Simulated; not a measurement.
# ZrH: the cost of one run

Method: DFT PBE, scalar-relativistic, plane waves, PAW.

2 further runs of the same task are left out: 2 that didn't finish.

**1. The system as given**

It takes space group I-4m2 (No. 119, tetragonal). The conventional cell has a = 3.288 Å, b = 3.288 Å, c = 5.009 Å, α = 90.00°, β = 90.00°, γ = 90.00°. Zr (site symmetry -4m2) is surrounded by 4 H at 2.07 Å. Around H (site symmetry -4m2) lie 4 Zr at 2.07 Å.

Structure file:

```cif
data_structure
_symmetry_space_group_name_H-M 'P 1'
_symmetry_Int_Tables_number 1
_cell_length_a 3.4171
_cell_length_b 3.4171
_cell_length_c 3.4171
_cell_angle_alpha 122.489
_cell_angle_beta 122.489
_cell_angle_gamma 85.741
_cell_volume 27.07
loop_
_atom_site_label
_atom_site_type_symbol
_atom_site_fract_x
_atom_site_fract_y
_atom_site_fract_z
_atom_site_occupancy
Zr1 Zr 0.00000 0.00000 0.00000 1
H1 H 0.75000 0.25000 0.50000 1
```

The start is a polymorph listed in a database, not an invented cell.

**2. Probe: one point on a coarse mesh**

Contents of input.yaml:

```yaml
crystal:
  lattice:
    - [-1.64390802, 1.64390802, 2.50439906]
    - [1.64390802, -1.64390802, 2.50439906]
    - [1.64390802, 1.64390802, -2.50439906]
  atoms:
    - { symbol: Zr, position: [0.0, 0.0, 0.0] }
    - { symbol: H, position: [0.75, 0.25, 0.5] }
basis:
  ecutwfc: 420
kpoints:
  mp_grid: { grid: [8, 8, 8] }
hamiltonian:
  xc: pbe
scf:
  occupations: { method: gaussian, width: 0.1 }
  lower_state_search: "off"
output:
  forces: true
  stress: true
  eigenvalues: true
```

Launch:

```sh
> dft run input.yaml --threads 1 --pin off --max-ram 2560MiB --backend cpu --events-out ev --progress --plain --runs-dir out
```

Q: Estimate wall time and peak memory on 1 thread of Arm Neoverse V1, shared host.

About 1.8 s, with a peak of 0.29 GiB.
